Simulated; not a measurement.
# BaC2: a trial structure relaxed, part 2 of 4

Aim: relax a trial structure of BaC2 and see where it ends.

DFT PBE, scalar-relativistic, plane waves, PAW. Earlier steps stand in the parts before.

## (4) A loose first relaxation

Contents of input.yaml:

```yaml
crystal:
  lattice:
    - [3.38482653, 0.0, 0.0]
    - [-1.69241327, 2.93134576, 0.0]
    - [0.0, 0.0, 5.16806121]
  atoms:
    - { symbol: Ba, position: [0.0, 0.0, 0.0] }
    - { symbol: C, position: [0.66666667, 0.33333333, 0.26390001] }
    - { symbol: C, position: [0.33333333, 0.66666667, 0.73609999] }
basis:
  ecutwfc: 420
kpoints:
  mp_grid: { grid: [6, 6, 4] }
hamiltonian:
  xc: pbe
scf:
  occupations: { method: gaussian, width: 0.1 }
  lower_state_search: "off"
output:
  forces: true
  stress: true
  eigenvalues: true
relax:
  adjacent_minimum: "off"
  f_tol: 0.04
  max_steps: 70
  cell: { stress_tol: 0.4 }
```

The run is started by

```console
$ dft run input.yaml --threads 1 --pin off --max-ram 2560MiB --backend cpu --events-out ev --progress --plain --runs-dir out
```

The program printed:

```text
Warning: RAYON_NUM_THREADS=1 ignored (pool sized by the plan → 1); use --threads N
Engine: dft, aarch64-unknown-linux-gnu
Pseudopotentials: kind: paw
Pseudopotential: Ba, paw, valence charge 10, recommended cutoff 420 eV (normal), Ba.paw
Pseudopotential: C, paw, valence charge 4, recommended cutoff 420 eV (normal), C.paw
Functional definition: PBE
  parameter kappa = 0.804
  parameter beta = 0.06672455060314922
  exchange = pbe_x(kappa = kappa, mu = beta*pi^2/3)
  correlation = pbe_c(beta = beta)
Crystal: 3 atoms, lattice volume = 51.278 Å³
Basis set: ecut = 420 eV, 1001 PW (Γ), exchange–correlation on 48×48×72 points (8 copies of the dense FFT grid, shifted against one another)
Bands: 13, of which v1, the nominal top of the filled ones, is band 9 counted from 1 (8 counted from 0)
Symmetry: 12 space group operations
Space group: P-3m1 (ITA 164), of the structure as read, at distance tolerance 3.7e-5 Å
k-points: 24 of 144
Non-local potential: Ba, projectors of the file, l = 0: 3, l = 1: 2, l = 2: 2, l = 3: 2
Non-local potential: C, projectors of the file, l = 0: 2, l = 1: 2, l = 2: 1
PAW form: soft (Blöchl's): semilocal exchange-correlation on the pseudo side does not see the compensation charge
PAW one-centre angular grid: Ba, 194 points (default); XC on 64 Gauss nodes
PAW one-centre angular grid: C, 110 points (default); XC on 64 Gauss nodes
Initial density: superposition of atomic densities (neutral atoms: chi_scale 0, normalization atom), corrected by the library's trained network
Initial wavefunctions: pseudopotential atomic-orbital guess
Functional: x = pbe(κ = 0.804, μ = 0.2195149727645171), c = pbe(β = 0.06672455060314922)
SCF iter   1: F=—  HF=-6440.143399 eV  |F-HF|=—  |Δ(HF+E_count)|=         —  Δρ=1.65e-2  dr2=2.05e-1  ethr=1.77e-3  ⟨swp⟩=7.3  Hψ=2292  notcnv=0
preconditioner: auto → none  [insulator: Δε(μ)=0.153 eV  Ē_g=9.057 eV  σ=0.100 eV  W_gap=0.63  n_scr=8 (ndim 8)  ℏωp=20.7 eV  f_vac=0.000  D(μ)=0.49/eV (n_scr^D=2)  ε∞_Penn≈6.2]
SCF iter   2: F=—  HF=-6440.101407 eV  |F-HF|=—  |Δ(HF+E_count)|=   4.20e-2  Δρ=4.05e-3  dr2=2.02e-2  ethr=1.14e-3  ⟨swp⟩=2.2  Hψ=671  notcnv=0
SCF iter   3: F=—  HF=-6440.097117 eV  |F-HF|=—  |Δ(HF+E_count)|=   4.29e-3  Δρ=2.45e-3  dr2=1.21e-3  ethr=1.12e-4  ⟨swp⟩=2.0  Hψ=392  notcnv=0
SCF iter   4: F=—  HF=-6440.097520 eV  |F-HF|=—  |Δ(HF+E_count)|=   4.03e-4  Δρ=2.23e-4  dr2=1.17e-5  ethr=6.73e-6  ⟨swp⟩=2.5  Hψ=537  notcnv=0
SCF iter   5: F=—  HF=-6440.097514 eV  |F-HF|=—  |Δ(HF+E_count)|=   5.87e-6  Δρ=4.27e-5  dr2=6.39e-7  ethr=6.51e-8  ⟨swp⟩=2.6  Hψ=522  notcnv=0
SCF iter   6: F=-6440.097515 eV  HF=-6440.097515 eV  |F-HF|=2.88e-8  |Δ(HF+E_count)|=   2.29e-7  Δρ=9.02e-6  dr2=1.74e-8  ethr=5.56e-10  ⟨swp⟩=6.3  Hψ=1785  notcnv=0
SCF 1 converged in 6 iterations: F = -6440.097515 eV  dr2 = 1.74e-8
relax step   1: F+E_penalty+E_count = -6440.09751456 eV  Δ(F+E_penalty+E_count) = +0.000e0 eV  max|allowed force component| = 1.512e0 eV/Å  Δτ_max = 0.0000 Å  P = +18.129 GPa  Ω = 51.278 Å³  (6 SCF iters, dr2 threshold 1.00e-7 eV, accepted)
Crystal: 3 atoms, lattice volume = 56.482 Å³
Basis set: ecut = 420 eV, 1091 PW (Γ), exchange–correlation on 48×48×72 points (8 copies of the dense FFT grid, shifted against one another)
Initial density: handed on by an earlier stage of this run
Initial wavefunctions: those handed on with the density
iter 1 solved again at ethr=1.07e-3 eV; its pass at ethr=3.10e-3 eV (dr2=1.93e-1 eV) is discarded
SCF iter   1: F=—  HF=-6440.992554 eV  |F-HF|=—  |Δ(HF+E_count)|=         —  Δρ=1.61e-2  dr2=1.95e-1  ethr=1.07e-3  ⟨swp⟩=1.0  Hψ=2595  notcnv=0
preconditioner: auto → none  [metal: Δε(μ)=0.061 eV  Ē_g=8.772 eV  σ=0.100 eV  W_gap=0.32  n_scr=8 (ndim 8)  ℏωp=19.8 eV  f_vac=0.001  D(μ)=2.44/eV (n_scr^D=22)]
SCF iter   2: F=—  HF=-6440.935846 eV  |F-HF|=—  |Δ(HF+E_count)|=   5.67e-2  Δρ=6.47e-3  dr2=1.89e-2  ethr=1.07e-3  ⟨swp⟩=3.5  Hψ=634  notcnv=0
SCF iter   3: F=—  HF=-6440.933407 eV  |F-HF|=—  |Δ(HF+E_count)|=   2.44e-3  Δρ=1.63e-3  dr2=3.28e-3  ethr=1.05e-4  ⟨swp⟩=2.2  Hψ=495  notcnv=0
SCF iter   4: F=—  HF=-6440.932760 eV  |F-HF|=—  |Δ(HF+E_count)|=   6.47e-4  Δρ=7.47e-4  dr2=1.65e-4  ethr=1.82e-5  ⟨swp⟩=2.1  Hψ=468  notcnv=0
SCF iter   5: F=—  HF=-6440.932774 eV  |F-HF|=—  |Δ(HF+E_count)|=   1.35e-5  Δρ=7.87e-5  dr2=1.64e-6  ethr=9.15e-7  ⟨swp⟩=2.2  Hψ=499  notcnv=0
SCF iter   6: F=-6440.932775 eV  HF=-6440.932775 eV  |F-HF|=4.64e-8  |Δ(HF+E_count)|=   1.06e-6  Δρ=1.28e-5  dr2=3.34e-8  ethr=1.67e-9  ⟨swp⟩=8.1  Hψ=2108  notcnv=0
SCF 2 converged in 6 iterations: F = -6440.932775 eV  dr2 = 3.34e-8
relax step   2: F+E_penalty+E_count = -6440.93277479 eV  Δ(F+E_penalty+E_count) = -8.353e-1 eV  max|allowed force component| = 1.460e0 eV/Å  Δτ_max = 0.0942 Å  P = +7.611 GPa  Ω = 56.482 Å³  energy of the carried Pulay correction = -5.359e-3 eV  (6 SCF iters, dr2 threshold 3.00e-7 eV, accepted)
Crystal: 3 atoms, lattice volume = 59.229 Å³
Basis set: ecut = 420 eV, 1157 PW (Γ), exchange–correlation on 48×48×72 points (8 copies of the dense FFT grid, shifted against one another)
iter 1 solved again at ethr=1.39e-3 eV; its pass at ethr=3.10e-3 eV (dr2=2.50e-1 eV) is discarded
SCF iter   1: F=—  HF=-6442.441131 eV  |F-HF|=—  |Δ(HF+E_count)|=         —  Δρ=1.93e-2  dr2=2.54e-1  ethr=1.39e-3  ⟨swp⟩=1.6  Hψ=2879  notcnv=0
preconditioner: auto → none  [metal: Δε(μ)=0.108 eV  Ē_g=8.779 eV  σ=0.100 eV  W_gap=0.46  n_scr=8 (ndim 8)  ℏωp=19.3 eV  f_vac=0.000  D(μ)=1.18/eV (n_scr^D=2)]
SCF iter   2: F=—  HF=-6442.391978 eV  |F-HF|=—  |Δ(HF+E_count)|=   4.92e-2  Δρ=9.46e-3  dr2=3.47e-2  ethr=1.39e-3  ⟨swp⟩=3.5  Hψ=642  notcnv=0
SCF iter   3: F=—  HF=-6442.388964 eV  |F-HF|=—  |Δ(HF+E_count)|=   3.01e-3  Δρ=2.80e-3  dr2=5.92e-3  ethr=1.93e-4  ⟨swp⟩=2.8  Hψ=568  notcnv=0
SCF iter   4: F=—  HF=-6442.388351 eV  |F-HF|=—  |Δ(HF+E_count)|=   6.13e-4  Δρ=5.77e-4  dr2=1.05e-4  ethr=3.29e-5  ⟨swp⟩=2.1  Hψ=476  notcnv=0
SCF iter   5: F=—  HF=-6442.388383 eV  |F-HF|=—  |Δ(HF+E_count)|=   3.16e-5  Δρ=9.49e-5  dr2=3.39e-6  ethr=5.85e-7  ⟨swp⟩=2.4  Hψ=545  notcnv=0
SCF iter   6: F=-6442.388384 eV  HF=-6442.388384 eV  |F-HF|=5.75e-8  |Δ(HF+E_count)|=   1.01e-6  Δρ=1.29e-5  dr2=1.20e-7  ethr=1.67e-9  ⟨swp⟩=9.9  Hψ=2402  notcnv=0
SCF 3 converged in 6 iterations: F = -6442.388384 eV  dr2 = 1.20e-7
relax step   3: F+E_penalty+E_count = -6442.38838395 eV  Δ(F+E_penalty+E_count) = -1.456e0 eV  max|allowed force component| = 3.478e0 eV/Å  Δτ_max = 0.1904 Å  P = -0.579 GPa  Ω = 59.229 Å³  energy of the carried Pulay correction = -7.987e-3 eV  (6 SCF iters, dr2 threshold 3.00e-7 eV, accepted)
[... from here on, the SCF cycles and remarks between the steps are left out ...]
relax step   4: F+E_penalty+E_count = -6444.11634915 eV  Δ(F+E_penalty+E_count) = -1.728e0 eV  max|allowed force component| = 3.728e0 eV/Å  Δτ_max = 0.1950 Å  P = -7.306 GPa  Ω = 58.985 Å³  energy of the carried Pulay correction = -7.758e-3 eV  (6 SCF iters, dr2 threshold 3.00e-7 eV, accepted)
relax step   5: F+E_penalty+E_count = -6445.45252998 eV  Δ(F+E_penalty+E_count) = -1.336e0 eV  max|allowed force component| = 2.099e0 eV/Å  Δτ_max = 0.1951 Å  P = -10.572 GPa  Ω = 56.541 Å³  energy of the carried Pulay correction = -5.418e-3 eV  (7 SCF iters, dr2 threshold 3.00e-7 eV, accepted)
relax step   6: F+E_penalty+E_count = -6446.15511674 eV  Δ(F+E_penalty+E_count) = -7.026e-1 eV  max|allowed force component| = 4.941e-1 eV/Å  Δτ_max = 0.1951 Å  P = -9.115 GPa  Ω = 51.590 Å³  energy of the carried Pulay correction = -3.371e-4 eV  (6 SCF iters, dr2 threshold 3.00e-7 eV, accepted)
relax step   7: F+E_penalty+E_count = -6446.54768476 eV  Δ(F+E_penalty+E_count) = -3.926e-1 eV  max|allowed force component| = 6.537e-1 eV/Å  Δτ_max = 0.1111 Å  P = -4.042 GPa  Ω = 45.863 Å³  energy of the carried Pulay correction = +6.186e-3 eV  (6 SCF iters, dr2 threshold 3.00e-7 eV, accepted)
relax step   8: F+E_penalty+E_count = -6446.92774989 eV  Δ(F+E_penalty+E_count) = -3.801e-1 eV  max|allowed force component| = 3.954e-1 eV/Å  Δτ_max = 0.1314 Å  P = -1.832 GPa  Ω = 41.934 Å³  energy of the carried Pulay correction = +1.113e-2 eV  (6 SCF iters, dr2 threshold 3.00e-7 eV, accepted)
relax step   9: F+E_penalty+E_count = -6447.22932016 eV  Δ(F+E_penalty+E_count) = -3.016e-1 eV  max|allowed force component| = 2.369e-2 eV/Å  Δτ_max = 0.1190 Å  P = -1.384 GPa  Ω = 39.168 Å³  energy of the carried Pulay correction = +1.487e-2 eV  (9 SCF iters, dr2 threshold 3.00e-7 eV, accepted)
relax step  10: F+E_penalty+E_count = -6447.32386586 eV  Δ(F+E_penalty+E_count) = -9.455e-2 eV  max|allowed force component| = 2.148e-2 eV/Å  Δτ_max = 0.0698 Å  P = +2.703 GPa  Ω = 36.608 Å³  energy of the carried Pulay correction = +1.853e-2 eV  (8 SCF iters, dr2 threshold 3.00e-7 eV, accepted)
relax step  11: F+E_penalty+E_count = -6447.32838142 eV  Δ(F+E_penalty+E_count) = -4.516e-3 eV  max|allowed force component| = 1.132e-2 eV/Å  Δτ_max = 0.0082 Å  P = -0.078 GPa  Ω = 37.512 Å³  energy of the carried Pulay correction = +1.721e-2 eV  (6 SCF iters, dr2 threshold 3.00e-7 eV, accepted)
relax step  12: F+E_penalty+E_count = -6447.32857135 eV  Δ(F+E_penalty+E_count) = -1.899e-4 eV  max|allowed force component| = 1.515e-2 eV/Å  Δτ_max = 0.0034 Å  P = -0.055 GPa  Ω = 37.461 Å³  energy of the carried Pulay correction = +1.729e-2 eV  (6 SCF iters, accepted)
relax step  13: F+E_penalty+E_count = -6447.32947912 eV  Δ(F+E_penalty+E_count) = -9.078e-4 eV  max|allowed force component| = 2.416e-2 eV/Å  Δτ_max = 0.0137 Å  P = +0.218 GPa  Ω = 37.266 Å³  energy of the carried Pulay correction = +1.757e-2 eV  (7 SCF iters, accepted)
relax step  14: F+E_penalty+E_count = -6446.86531665 eV  Δ(F+E_penalty+E_count) = +4.642e-1 eV  max|allowed force component| = 2.747e0 eV/Å  Δτ_max = 0.1951 Å  P = +16.455 GPa  Ω = 34.983 Å³  energy of the carried Pulay correction = +2.098e-2 eV  (7 SCF iters, dr2 threshold 3.00e-7 eV, rejected (line search))
relax step  15: F+E_penalty+E_count = -6447.29783648 eV  Δ(F+E_penalty+E_count) = +3.164e-2 eV  max|allowed force component| = 1.453e-2 eV/Å  Δτ_max = 0.0256 Å  P = -4.709 GPa  Ω = 39.015 Å³  energy of the carried Pulay correction = +1.508e-2 eV  (8 SCF iters, rejected (line search))
relax step  16: F+E_penalty+E_count = -6447.32999863 eV  Δ(F+E_penalty+E_count) = -5.195e-4 eV  max|allowed force component| = 1.736e-2 eV/Å  Δτ_max = 0.0128 Å  P = +0.015 GPa  Ω = 37.311 Å³  energy of the carried Pulay correction = +1.751e-2 eV  (7 SCF iters, accepted)
Basis set: ecut = 420 eV, 711 PW (Γ), exchange–correlation on 48×48×64 points (8 copies of the dense FFT grid, shifted against one another)
Initial wavefunctions: pseudopotential atomic-orbital guess (no wavefunctions were taken with the density)
iter 1 solved again at ethr=6.23e-7 eV; its pass at ethr=3.10e-3 eV (dr2=1.12e-4 eV) is discarded
SCF iter   1: F=—  HF=-6447.323180 eV  |F-HF|=—  |Δ(HF+E_count)|=         —  Δρ=5.70e-4  dr2=1.88e-5  ethr=6.23e-7  ⟨swp⟩=2.7  Hψ=3062  notcnv=0
preconditioner: auto → none  [metal: Δε(μ)=0.110 eV  Ē_g=12.712 eV  σ=0.100 eV  W_gap=0.45  n_scr=8 (ndim 8)  ℏωp=24.3 eV  f_vac=0.000  D(μ)=1.77/eV (n_scr^D=22)]
SCF iter   2: F=—  HF=-6447.323201 eV  |F-HF|=—  |Δ(HF+E_count)|=   2.16e-5  Δρ=2.85e-4  dr2=3.97e-6  ethr=1.05e-7  ⟨swp⟩=2.5  Hψ=484  notcnv=0
SCF iter   3: F=—  HF=-6447.323214 eV  |F-HF|=—  |Δ(HF+E_count)|=   1.28e-5  Δρ=7.40e-5  dr2=2.09e-6  ethr=2.21e-8  ⟨swp⟩=2.0  Hψ=485  notcnv=0
SCF iter   4: F=—  HF=-6447.323213 eV  |F-HF|=—  |Δ(HF+E_count)|=   1.16e-6  Δρ=1.39e-5  dr2=3.95e-8  ethr=1.16e-8  ⟨swp⟩=2.2  Hψ=415  notcnv=0
iter 5 did not close the SCF: its close was put off for the readings that it lacked (scf_convergence_deferred on its scf_iter line)
SCF iter   5: F=-6447.323213 eV  HF=-6447.323213 eV  |F-HF|=2.26e-10  |Δ(HF+E_count)|=   2.11e-8  Δρ=1.20e-6  dr2=1.22e-10  ethr=2.19e-10  ⟨swp⟩=2.4  Hψ=478  notcnv=0
SCF iter   6: F=-6447.323213 eV  HF=-6447.323213 eV  |F-HF|=1.82e-12  |Δ(HF+E_count)|=  2.29e-10  Δρ=1.35e-7  dr2=1.99e-12  ethr=1.00e-12  ⟨swp⟩=2.4  Hψ=1150  notcnv=0
SCF 17 converged in 6 iterations: F = -6447.323213 eV  dr2 = 1.99e-12
relax step  17: F+E_penalty+E_count = -6447.32321302 eV  Δ(F+E_penalty+E_count) = +6.786e-3 eV  max|allowed force component| = 1.898e-2 eV/Å  Δτ_max = 0.0000 Å  P = -0.183 GPa  Ω = 37.311 Å³  stress off target by 3.00e-1 GPa  SCF on the basis re-selected at this cell (its energy is not comparable with the rows above)  (6 SCF iters)
basis re-selected at this cell: Δ(F+E_penalty+E_count) = +6.786e-3 eV, ΔP = -0.199 GPa vs the last step (what re-selecting the basis moved, of the pressure what is left beyond the Pulay correction that the steps carried, after the strain that the cell walked since its last selection, with what the two solves' SCF thresholds leave and, on support functions, any second-order correction that the steps lacked; it is no measure of the basis error at this ecutwfc). The dense FFT grid was sized anew with the basis: this SCF ran on 24×24×32 points, the steps before it on 24×24×36, so part of this shift can come from that change (see relax.cell in the input reference). This SCF's stress stands 3.00e-1 GPa from its target on what of the cell is left free (relax.cell.stress_tol is 4.00e-1 GPa) and its largest allowed force component is 1.90e-2 eV/Å (relax.f_tol is 4.00e-2 eV/Å): within both
SCF converged after 6 iterations
Free energy (F): -6447.323213 eV
Harris-Foulkes:  -6447.323213 eV  (|F-HF|=1.82e-12)
Internal energy: -6447.314375 eV  (E = F + TS)
E sigma→0 (E₀):  -6447.318794 eV
Entropy (-TS):   -0.008838 eV (-2.946 meV/atom)
Fermi energy:    15.782176 eV
--- Per-component energies (eV) ---
  E_band       = 70.352802
  E_kinetic    = 347.049813
  E_local      = -204.544881  (includes V_loc(G=0)·N_el)
  E_nonlocal   = 110.037879
  E_hartree    = 61.381855
  E_xc         = -265.396244
  E_vxc        = -256.928147  (∫ρ·V_xc dr)
  E_paw        = -5423.826816  (= ΣΔE_a)
  E_vpaw       = -48.025581  (= ΣTr[D̂ρ^β])
  E_aug_tail   = 0.000009  (compensation charges beyond the density's cutoff)
  E_ewald      = -1072.015990
  E_smearing   = -0.008838  (= −TS)
  E_closure    = 0.000000  (closes the sum)
  Σ components = -6447.323213   (vs F -6447.323213, Δ=0.00e0)
--- Forces (eV/Å), atoms counted from 1 ---
  atom   1  Ba    -0.00000000     0.00000000     0.00000000
  atom   2  C      0.00000000    -0.00000000     0.01897988
  atom   3  C     -0.00000000     0.00000000    -0.01897988
  max |Σ_I F_I| component: 3.70e-17 eV/Å
--- Stress (GPa, compression-positive) ---
       -0.125158       0.000000      -0.000000
        0.000000      -0.125158      -0.000000
       -0.000000      -0.000000      -0.300158
  P = ⅓ Tr σ = -0.1835 GPa (-1.835 kbar)
--- Band table (eV; the first three rows and the last of 24) ---
  k-point 0: bands = ["-13.8768", "-1.1877", "0.4985", "5.1677", "5.1677", "11.5089", "11.5089", "11.7979", "15.8695", "16.2914", "18.9472", "18.9472", "19.0753"]
  k-point 1: bands = ["-13.8618", "-2.0886", "1.9896", "5.1766", "5.1766", "10.4852", "11.5295", "11.5295", "15.9767", "16.3916", "18.5605", "18.6297", "18.6297"]
  k-point 2: bands = ["-13.8466", "-2.5932", "3.3152", "5.1855", "5.1855", "9.0755", "11.5508", "11.5508", "16.1142", "16.4894", "18.1424", "18.3742", "18.3742"]
  k-point 23: bands = ["-11.8279", "-0.0450", "-0.0450", "2.2764", "3.0572", "3.0572", "8.3445", "13.6949", "13.6949", "18.0682", "18.0682", "20.1664", "20.9356"]
--- Relaxed structure (16 steps of the walk, 14 accepted, 1 SCFs on fresh bases) ---
  F+E_penalty+E_count = -6447.32321302 eV   max|allowed force component| = 1.898e-2 eV/Å   (the final SCF, on the basis selected at the relaxed cell)
  cell:  # Å, volume = 37.3109 Å³
    - [3.0041664210989683, 2.5621050922021585e-9, -4.0954681607878416e-17]
    - [-1.5020832127683321, 2.6016844365868335, 2.0477340773690494e-17]
    - [-6.253091542378914e-17, -1.0665903185959836e-25, 4.773724983695913]
  atoms:
    - { symbol: Ba, position: [4.422632201771166e-34, 3.3124365347190093e-34, 5.934729841099874e-67] }
    - { symbol: C, position: [0.6666666666666665, 0.33333333333333326, 0.5198577338412947] }
    - { symbol: C, position: [0.33333333333333326, 0.6666666666666666, 0.4801422661587052] }
```

Run time: 26 s. Hardware: 1 thread of Arm Neoverse V1, shared host; peak memory 0.31 GiB.

Step by step:

| step | energy from step 1 (eV/cell) | largest force component (eV/Å) | pressure (GPa) | volume (Å³) |
| --- | --- | --- | --- | --- |
| 1 | 0.0000 | 1.5118 | 18.13 | 51.28 |
| 2 | -0.8353 | 1.4602 | 7.61 | 56.48 |
| 3 | -2.2909 | 3.4781 | -0.58 | 59.23 |
| 4 | -4.0188 | 3.7282 | -7.31 | 58.98 |
| 5 | -5.3550 | 2.0992 | -10.57 | 56.54 |
| 6 | -6.0576 | 0.4941 | -9.11 | 51.59 |
| 7 | -6.4502 | 0.6537 | -4.04 | 45.86 |
| 8 | -6.8302 | 0.3954 | -1.83 | 41.93 |
| 9 | -7.1318 | 0.0237 | -1.38 | 39.17 |
| 10 | -7.2264 | 0.0215 | 2.70 | 36.61 |
| 11 | -7.2309 | 0.0113 | -0.08 | 37.51 |
| 12 | -7.2311 | 0.0152 | -0.06 | 37.46 |
| 13 | -7.2320 | 0.0242 | 0.22 | 37.27 |
| 14 | -6.7678 | 2.7468 | 16.46 | 34.98 |
| 15 | -7.2003 | 0.0145 | -4.71 | 39.02 |
| 16 | -7.2325 | 0.0174 | 0.02 | 37.31 |
| 17 | -7.2257 | 0.0190 | -0.18 | 37.31 |

Step 1 is the start. Step 17 repeats the geometry before it on a plane-wave basis chosen anew for that cell, so its energy need not be comparable with the rows above. Steps 14, 15 were tried and not accepted.

|  | before | after | change |
| --- | --- | --- | --- |
| a (Å) | 3.385 | 3.004 | -11.2 % |
| b (Å) | 3.385 | 3.004 | -11.2 % |
| c (Å) | 5.168 | 4.774 | -7.6 % |
| volume (Å³/atom) | 17.09 | 12.44 | -27.2 % |
| shortest distance (Å) | 2.383 | 1.745 | -26.8 % |
| space group (0.01 Å) | P-3m1 | P-3m1 | same |

The run keeps the 12 symmetry operations of the start, so it could not have lowered the symmetry.

## (5) Spin check on a coarse mesh

Contents of input.yaml:

```yaml
crystal:
  lattice:
    - [3.0041664211, 0.0, 0.0]
    - [-1.5020832105, 2.6016844379, 0.0]
    - [0.0, 0.0, 4.7737249837]
  atoms:
    - { symbol: Ba, position: [0.0, 0.0, 0.0] }
    - { symbol: C, position: [0.6666666667, 0.3333333333, 0.5198577338], spin: 1.0 }
    - { symbol: C, position: [0.3333333333, 0.6666666667, 0.4801422662], spin: 1.0 }
basis:
  ecutwfc: 420
kpoints:
  mp_grid: { grid: [6, 6, 4] }
hamiltonian:
  xc: pbe
scf:
  occupations: { method: gaussian, width: 0.1 }
  lower_state_search: "off"
output:
  forces: true
  stress: true
  eigenvalues: true
  populations: true
magnetization:
  spin_polarized: true
```

The run is started by

```console
$ dft run input.yaml --threads 1 --pin off --max-ram 2560MiB --backend cpu --events-out ev --progress --plain --runs-dir out
```

The program printed, cut to the lines that bear on the results:

```text
[...]
SCF converged after 16 iterations
Magnetization: -0.0000 μB (9.0000 up, 9.0000 down)
Absolute magnetization: 0.0000 μB (∫|ρ↑−ρ↓|, with the PAW one-centre terms)
Spin contamination: 0.0000 ħ² per cell (⟨S²⟩ above its minimum at these occupations)
Per-site moments (μB) at R_I (Å): [(-4.801756425982297e-7, 1.1856709854170864), (-1.61433529066044e-7, 0.7197248259612957), (-1.6143352907313306e-7, 0.7197248259612957)]
[...]
  P = ⅓ Tr σ = -0.1835 GPa (-1.835 kbar)
--- Band table (eV; the first three rows and the last of 48) ---
  k-point 0 ↑: bands = ["-13.8768", "-1.1877", "0.4985", "5.1677", "5.1677", "11.5089", "11.5089", "11.7979", "15.8695", "16.2914", "18.9472", "18.9472", "19.0753", "19.2836"]
[...]
--- Löwdin populations: 3 sites ---
  site symbol       q [e]    m [muB]
     0     Ba      8.1638    -0.0000
     1      C      4.5149    -0.0000
     2      C      4.5149    -0.0000
  spilling = 0.044801 (of n_electrons = 18.000000)
```

Run time: 4.6 s. Hardware: 1 thread of Arm Neoverse V1, shared host; peak memory 0.29 GiB.

Per atom:

```tsv
atom	Löwdin electrons
Ba1	8.16
C2	4.51
C3	4.51
```

The Löwdin counts miss 0.81 of the 18 electrons, which the atomic orbitals do not span, so they are no charges.

The same cell is solved with trial moments on C. The largest site moment that stays is 0.00 μB and the cell's total 0.00 μB. The workflow keeps spin only above 0.25 μB on a site, so the next run goes without spin.

[end of part 2 of 4]
